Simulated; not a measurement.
# SnP3: the cost of one run

Computed with an electronic-structure code (DFT PBE, scalar-relativistic, plane waves, PAW, unless a step's input says otherwise).

## Step 1: The system as given

Symmetry: P-6m2, No. 187, hexagonal system. The conventional cell has a = 5.554 Å, b = 5.554 Å, c = 3.849 Å, α = 90.00°, β = 90.00°, γ = 120.00°. Sn (site symmetry -6m2) has 12 P at 3.38 Å and 2 Sn at 3.85 Å as nearest neighbours. P (site symmetry mm2) has 4 P at 2.58 to 2.98 Å and 4 Sn at 3.38 Å as nearest neighbours.

Structure file:

```
Sn P
1.0
     5.55363    0.00000    0.00000
    -2.77682    4.80959    0.00000
     0.00000    0.00000    3.84913
Sn P
1 3
Cartesian
  0.0000 3.2064 1.9246
  4.0658 0.8590 0.0000
  2.7768 3.0916 0.0000
  1.4878 0.8590 0.0000
```

The cell is invented: random cell by space group and Wyckoff sites (P-6m2, No. 187). Its size is a rough estimate.

## Step 2: Probe: one point on a coarse mesh

The input, input.yaml:

```yaml
crystal:
  lattice:
    - [5.55363173, 0.0, 0.0]
    - [-2.77681587, 4.80958617, 0.0]
    - [0.0, 0.0, 3.84912872]
  atoms:
    - { symbol: Sn, position: [0.33333333, 0.66666667, 0.5] }
    - { symbol: P, position: [0.82140141, 0.17859859, 0.0] }
    - { symbol: P, position: [0.82140141, 0.64280282, 0.0] }
    - { symbol: P, position: [0.35719718, 0.17859859, 0.0] }
basis:
  ecutwfc: 420
kpoints:
  mp_grid: { grid: [6, 6, 4] }
hamiltonian:
  xc: pbe
scf:
  occupations: { method: gaussian, width: 0.1 }
  lower_state_search: "off"
output:
  forces: true
  stress: true
  eigenvalues: true
```

Run with:

```bash
dft run input.yaml --threads 1 --pin off --max-ram 2560MiB --backend cpu --events-out ev --progress --plain --runs-dir out
```

**Question.** How long does this run take on 1 thread of Intel Xeon at 2.50GHz (Skylake/Cascade Lake), shared host, and how much memory does it need?

About 9.4 s, with a peak of 0.35 GiB.
